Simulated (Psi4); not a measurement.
# CISD/pcSseg-1 run of BrF (bromine fluoride), part 2 of 2

Psi4 1.11. The steps go on from the part before.

### Step 3. The doublet cation, same level

calc.inp

```
memory 1600 mb

molecule {
  1 2
  F
  Br 1 R2

  R2 = 1.79994
  no_reorient
  no_com
}

set reference rohf
set scf_type pk
set freeze_core true

energy("cisd/pcSseg-1")
```

Started as:

```sh
$ psi4 calc.inp calc.out -n 1
```

calc.out:

```text
Psi4 1.11 release

   => Loading Basis Set <=

    Name: PCSSEG-1
    Role: ORBITAL
    Keyword: BASIS

         ---------------------------------------------------------
                                   SCF
                             ROHF Reference
                        1 Threads,   1525 MiB Core
         ---------------------------------------------------------

  ==> Geometry <==

    Molecular point group: c2v
    Full point group: C_inf_v

    Geometry (in Angstrom), charge = 1, multiplicity = 2:

       Center              X                  Y                   Z               Mass
    ------------   -----------------  -----------------  -----------------  -----------------
         F            0.000000000000     0.000000000000    -1.450704664731    18.998403162730
         BR           0.000000000000     0.000000000000     0.349235335269    78.918337600000

  Running in c2v symmetry.

  Rotational constants: A = ************  B =      0.33981  C =      0.33981 [cm^-1]
  Rotational constants: A = ************  B =  10187.39308  C =  10187.39308 [MHz]
  Nuclear repulsion =   92.609098837211249

  Charge       = 1
  Multiplicity = 2
  Electrons    = 43
  Nalpha       = 22
  Nbeta        = 21

  ==> Algorithm <==

  SCF Algorithm Type is PK.
  DIIS enabled.
  MOM disabled.
  Fractional occupation disabled.
  Guess Type is SAD.
  Energy threshold   = 1.00e-08
  Density threshold  = 1.00e-08
  Integral threshold = 1.00e-12

  ==> Primary Basis <==

  Basis Set: PCSSEG-1
    Blend: PCSSEG-1
    Number of shells: 22
    Number of basis functions: 58
    Number of Cartesian functions: 62
    Spherical Harmonics?: true
    Max angular momentum: 2

  ==> Integral Setup <==

  Using in-core PK algorithm.
   Calculation information:
      Number of atoms:                   2
      Number of AO shells:              22
      Number of primitives:             46
      Number of atomic orbitals:        62
      Number of basis functions:        58

      Integral cutoff                 1.00e-12
      Number of threads:                 1

  Performing in-core PK
  Using 2929232 doubles for integral storage.
  We computed 29102 shell quartets total.
  Whereas there are 32131 unique shell quartets.

  ==> DiskJK: Disk-Based J/K Matrices <==

    J tasked:                  Yes
    K tasked:                  Yes
    wK tasked:                  No
    Memory [MiB]:             1144
    Schwarz Cutoff:          1E-12

  Minimum eigenvalue in the overlap matrix is 3.0894950277E-02.
  Reciprocal condition number of the overlap matrix is 1.0180857793E-02.
    Using symmetric orthogonalization.

  ==> Pre-Iterations <==

  SCF Guess: Superposition of Atomic Densities via on-the-fly atomic UHF (no occupation information).

   -------------------------
    Irrep   Nso     Nmo
   -------------------------
     A1        26      26
     A2         4       4
     B1        14      14
     B2        14      14
   -------------------------
    Total      58      58
   -------------------------

  ==> Iterations <==

                        Total Energy        Delta E     RMS |[F,P]|

   @ROHF iter SAD: -2669.30138524072709   -2.66930e+03   0.00000e+00
   @ROHF iter   1: -2670.88118845813460   -1.57980e+00   2.72435e-02 DIIS
   @ROHF iter   2: -2671.00009895818221   -1.18911e-01   1.28520e-02 DIIS
   @ROHF iter   3: -2671.03163588672487   -3.15369e-02   1.30944e-03 DIIS
   @ROHF iter   4: -2671.03342987985934   -1.79399e-03   6.35906e-04 DIIS
   @ROHF iter   5: -2671.03413963802768   -7.09758e-04   2.43036e-04 DIIS
   @ROHF iter   6: -2671.03432292949265   -1.83291e-04   1.08592e-04 DIIS
   @ROHF iter   7: -2671.03435311030898   -3.01808e-05   2.59958e-05 DIIS
   @ROHF iter   8: -2671.03435477100675   -1.66070e-06   3.53022e-06 DIIS
   @ROHF iter   9: -2671.03435479677228   -2.57655e-08   1.24603e-06 DIIS
   @ROHF iter  10: -2671.03435479858808   -1.81581e-09   1.52241e-07 DIIS
   @ROHF iter  11: -2671.03435479862173   -3.36513e-11   1.72568e-08 DIIS
   @ROHF iter  12: -2671.03435479862173    0.00000e+00   2.26557e-09 DIIS
  Energy and wave function converged.

  ==> Post-Iterations <==

    Orbital Energies [Eh]
    ---------------------

    Doubly Occupied:

       1A1  -490.421343     2A1   -65.558971     3A1   -58.966637
       1B2   -58.965978     1B1   -58.963487     4A1   -26.658040
       5A1   -10.283253     6A1    -7.924761     2B2    -7.921558
       2B1    -7.909537     7A1    -3.676362     3B2    -3.675288
       3B1    -3.660457     1A2    -3.656264     8A1    -3.652598
       9A1    -1.909064    10A1    -1.374265     4B1    -1.000324
       4B2    -0.987846    11A1    -0.959908     5B1    -0.799214

    Singly Occupied:

       5B2    -0.628838

    Virtual:

      12A1    -0.295819    13A1     0.190981     2A2     0.269317
      14A1     0.269523     6B2     0.278892     6B1     0.285777
      15A1     0.374575     7B2     0.423396     7B1     0.436231
      16A1     0.506021     8B2     1.007444     8B1     1.009706
      17A1     1.057288    18A1     1.925268     9B2     2.392090
       9B1     2.403616    19A1     2.444993     3A2     2.445309
      20A1     2.549439     4A2     2.551030    21A1     2.599437
      10B2     2.689235    10B1     2.704352    22A1     2.799140
      11B2     6.960541    11B1     6.981028    23A1     7.122861
      12B2     7.267627    12B1     7.269028    24A1     7.331677
      13B2    41.412459    13B1    41.425496    25A1    41.496211
      14B2   187.236503    14B1   187.242668    26A1   187.298401

    Final Occupation by Irrep:
             A1    A2    B1    B2
    DOCC [    11,    1,    5,    4 ]
    SOCC [     0,    0,    0,    1 ]
    NA   [    11,    1,    5,    5 ]
    NB   [    11,    1,    5,    4 ]

  @ROHF Final Energy: -2671.03435479862173

   => Energetics <=

    Nuclear Repulsion Energy =             92.6090988372112491
    One-Electron Energy =               -3888.5649093905776681
    Two-Electron Energy =                1124.9214557547447839
    Total Energy =                      -2671.0343547986217345

Computation Completed

Properties will be evaluated at   0.000000,   0.000000,   0.000000 [a0]

Properties computed using the SCF density matrix

 Multipole Moments:

 ------------------------------------------------------------------------------------
     Multipole            Electronic (a.u.)      Nuclear  (a.u.)        Total (a.u.)
 ------------------------------------------------------------------------------------

 L = 1.  Multiply by 2.5417464519 to convert [e a0] to [Debye]
 Dipole X            :          0.0000000            0.0000000            0.0000000
 Dipole Y            :          0.0000000            0.0000000            0.0000000
 Dipole Z            :          2.5453545           -1.5743408            0.9710138
 Magnitude           :                                                    0.9710138

 ------------------------------------------------------------------------------------

	total time  =          1 seconds =       0.02 minutes
 MINTS: Wrapper to libmints.

   Calculation information:
      Number of threads:                 1
      Number of atoms:                   2
      Number of AO shells:              22
      Number of SO shells:              22
      Number of primitives:             46
      Number of atomic orbitals:        62
      Number of basis functions:        58

      Number of irreps:                  4
      Integral cutoff                 1.00e-12
      Number of functions per irrep: [  26    4   14   14 ]

 OEINTS: Overlap, kinetic, potential, dipole, and quadrupole integrals
         stored in file 35.

      Computing two-electron integrals...done
      Computed 277411 non-zero two-electron integrals.
        Stored in file 33.

         ---------------------------------------------------------
                          Configuration Interaction
                            (a 'D E T C I' module)

         ---------------------------------------------------------

Warning: iopen=0,opentype!=closed. Making iopen=1

   ==> Parameters <==

    EX LEVEL       =        2      H0 BLOCKSIZE  =     1000
    VAL EX LEVEL   =        0      H0 GUESS SIZE =     1000
    H0COUPLINGSIZE =        0      H0 COUPLING   =       NO
    MAXITER        =       24      NUM PRINT     =       20
    NUM ROOTS      =        1      ICORE         =        1
    PRINT LVL      =        1      FCI           =       NO
    R CONV         = 1.00e-04      MIXED         =      YES
    E CONV         = 1.00e-06      MIXED4        =      YES
    R4S            =       NO      REPL OTF      =       NO
    DIAG METHOD    =      SEM      FOLLOW ROOT   =        0
    PRECONDITIONER = DAVIDSON      UPDATE        = DAVIDSON
    S              =   0.5000      Ms0           =       NO
    GUESS VECTOR   =  H0BLOCK      OPENTYPE      = HIGHSPIN
    COLLAPSE SIZE  =        1      HD AVG        = EVANGELISTI
    MAX NUM VECS   =       25      REF SYM       =     AUTO
    IOPEN        =      YES

    EX ALLOW       =  1  1
    STATE AVERAGE  =  0(1.00)

   ==> CI Orbital and Space information <==

    RAS1 LVL      =       11      A RAS3 MAX    =        2
    RAS1 MIN      =       21      B RAS3 MAX    =        2
    A RAS1 LVL    =       11      RAS4 LVL      =       48
    A RAS1 MIN    =       10      A RAS4 MAX    =        0
    A RAS1 MAX    =       12      B RAS4 MAX    =        0
    B RAS1 LVL    =       11      RAS4 MAX      =        0
    B RAS1 MIN    =        9      A RAS34 MAX   =        2
    B RAS1 MAX    =       11      B RAS34 MAX   =        2
    RAS3 LVL      =       12      RAS34 MAX     =        2
    RAS3 MAX      =        2
   ------------------------------------------------------
               Space    Total    A1    A2    B1    B2
   ------------------------------------------------------
                 Nso       58    26     4    14    14
                 Nmo       58    26     4    14    14
               Ndocc       21    11     1     5     4
               Nsocc        1     0     0     0     1
   ------------------------------------------------------
                       CI Spaces
   ------------------------------------------------------
        Dropped DOCC       10     6     0     2     2
                RAS1       12     5     1     3     3
                RAS2        0     0     0     0     0
                RAS3       36    15     3     9     9
                RAS4        0     0     0     0     0
      Active (total)       48    20     4    12    12
        Dropped UOCC        0     0     0     0     0
   ------------------------------------------------------

   ==> Setting up CI strings <==

    There are 42013 alpha and 140988 beta strings
    The CI space requires 417891 (4.18E+05) determinants and 15 blocks

   ==> Transforming CI integrals <==

	Presorting SO-basis two-electron integrals.
	Sorting File: SO Ints (nn|nn) nbuckets = 1
	Constructing frozen core operators
	Starting first half-transformation.
	Sorting half-transformed integrals.
	First half integral transformation complete.
	Starting second half-transformation.
	Two-electron integral transformation complete.

   ==> Starting CI iterations <==

    H0 Block Eigenvalue = -2671.15097405

    Simultaneous Expansion Method (Block Davidson Method)
    Using 1 initial trial vectors

     Iter   Root       Total Energy       Delta E      C RMS

   @CI  0:     0  -2671.150974051643   -2.1413E+02   1.5073E+00
   @CI  1:     0  -2671.415673291162   -2.6470E-01   1.9737E-01
   @CI  2:     0  -2671.426225718218   -1.0552E-02   6.3109E-02
   @CI  3:     0  -2671.427329466327   -1.1037E-03   3.4050E-02
   @CI  4:     0  -2671.427647309769   -3.1784E-04   1.6321E-02
   @CI  5:     0  -2671.427831670696   -1.8436E-04   1.8707E-02
   @CI  6:     0  -2671.427931956182   -1.0029E-04   8.9216E-03
   @CI  7:     0  -2671.427961601936   -2.9646E-05   4.5904E-03
   @CI  8:     0  -2671.427967360285   -5.7583E-06   1.6707E-03
   @CI  9:     0  -2671.427968130816   -7.7053E-07   6.5378E-04
   @CI 10:     0  -2671.427968249641   -1.1883E-07   2.4426E-04
   @CI 11:     0  -2671.427968266808   -1.7167E-08   9.8830E-05 c

   ==> Energetics <==

    SCF energy =         -2671.034354798621735
    Total CI energy =    -2671.427968266807966

   ==> CISD root 0 information <==

    CISD Root 0 energy =  -2671.427968266807966

   The 20 most important determinants:

    *   1    0.945149  (    0,105741)  7A1X 8A1X 9A1X 10A1X 11A1X 1A2X 3B1X 4B1X 5B1X 3B2X 4B2X 5B2A
    *   2   -0.111219  (    0,105742)  7A1X 8A1X 9A1X 10A1X 11A1X 1A2X 3B1X 4B1X 5B1X 3B2X 4B2A 5B2X
    *   3    0.099459  (    1,105744)  7A1X 8A1X 9A1X 10A1X 1A2X 3B1X 4B1X 5B1X 3B2X 4B2X 5B2A 12A1X
    *   4   -0.057509  (    1,105742)  7A1X 8A1X 9A1X 10A1X 11A1B 1A2X 3B1X 4B1X 5B1X 3B2X 4B2A 5B2X 12A1A
    *   5    0.050135  (    0,105749)  7A1X 8A1X 9A1X 10A1X 11A1A 1A2X 3B1X 4B1X 5B1X 3B2X 4B2A 5B2X 12A1B
    *   6   -0.033588  (31543,    1)  7A1X 8A1X 9A1X 10A1A 11A1X 1A2X 3B1X 4B1X 5B1X 3B2X 4B2X 5B2B 14A1A
    *   7   -0.032650  (31582,    1)  7A1X 8A1X 9A1X 10A1A 11A1X 1A2X 3B1X 4B1X 5B1B 3B2X 4B2X 5B2X 2A2A
    *   8    0.030794  (21067,34966)  7A1X 8A1X 9A1X 10A1X 11A1X 1A2X 3B1X 4B1X 3B2X 4B2X 5B2A 14A1X
    *   9    0.030622  (31582,  245)  7A1X 8A1X 9A1X 10A1X 11A1X 1A2X 3B1X 4B1X 3B2X 4B2X 5B2A 2A2X
    *  10   -0.029880  ( 1841,105741)  7A1X 8A1X 9A1X 10A1X 11A1X 1A2X 3B1X 4B1X 5B1B 3B2X 4B2X 14A1A 2A2A
    *  11    0.029388  (   79,106068)  7A1X 8A1X 9A1X 10A1X 11A1X 1A2X 3B1X 4B1X 3B2X 4B2X 5B2A 6B1X
    *  12    0.028854  (  113,106226)  7A1X 8A1X 9A1X 10A1X 11A1X 1A2X 3B1X 4B1X 5B1X 3B2X 5B2A 8B2X
    *  13    0.027988  (    1,105798)  7A1X 8A1X 9A1X 10A1X 1A2X 3B1X 4B1X 5B1X 3B2X 4B2X 5B2A 12A1A 15A1B
    *  14    0.027283  (   16,105744)  7A1X 8A1X 9A1X 10A1X 1A2X 3B1X 4B1X 5B1X 3B2X 4B2X 5B2A 12A1B 15A1A
    *  15    0.027137  (   86,106097)  7A1X 8A1X 9A1X 10A1X 11A1X 1A2X 3B1X 5B1X 3B2X 4B2X 5B2A 8B1X
    *  16    0.024886  (    2,105745)  7A1X 8A1X 9A1X 11A1X 1A2X 3B1X 4B1X 5B1X 3B2X 4B2X 5B2A 12A1X
    *  17    0.024462  (21061,34938)  7A1X 8A1X 9A1X 10A1X 11A1X 1A2X 3B1X 4B1X 3B2X 4B2X 5B2A 12A1X
    *  18    0.022433  (   82,106082)  7A1X 8A1X 9A1X 10A1X 11A1X 1A2X 3B1X 4B1X 3B2X 4B2X 5B2A 7B1X
    *  19    0.021860  (  106,105745)  7A1X 8A1X 9A1X 10A1A 11A1X 1A2X 3B1X 4B1X 5B1X 3B2X 4B2X 12A1B 6B2A
    *  20   -0.021031  (  106,106068)  7A1X 8A1X 9A1X 10A1X 11A1X 1A2X 3B1X 4B1X 5B1A 3B2X 4B2X 6B1B 6B2A

		 "A good bug is a dead bug"

			 - Starship Troopers

		 "I didn't write FORTRAN.  That's the problem."

    Psi4 run time: 0:01:37.12
```

Wall time 98 s (1 thread of Intel Xeon 6975P-C (Granite Rapids), shared host); peak memory 0.71 GiB.

### Step 4. Outcome

This closing draws on all 2 parts.

At CISD/pcSseg-1, 10 core orbitals frozen:

| quantity | value |
| --- | --- |
| singlet BrF: total energy | -2671.86137 Eh |
| singlet BrF: HOMO energy (Hartree–Fock orbitals) | -12.51 eV |
| singlet BrF: LUMO energy (Hartree–Fock orbitals) | 0.57 eV |
| singlet BrF: HOMO–LUMO gap (Hartree–Fock orbitals) | 13.09 eV |
| singlet BrF: correlation energy (10 core orbitals frozen) | -398.9 mEh |
| doublet cation: total energy | -2671.42797 Eh |
| doublet cation: correlation energy (10 core orbitals frozen) | -393.6 mEh |
| vertical ionisation energy (to the doublet cation) | 11.793 eV |

**Reading.** Removing an electron at fixed nuclei costs 11.79 eV (272 kcal/mol).
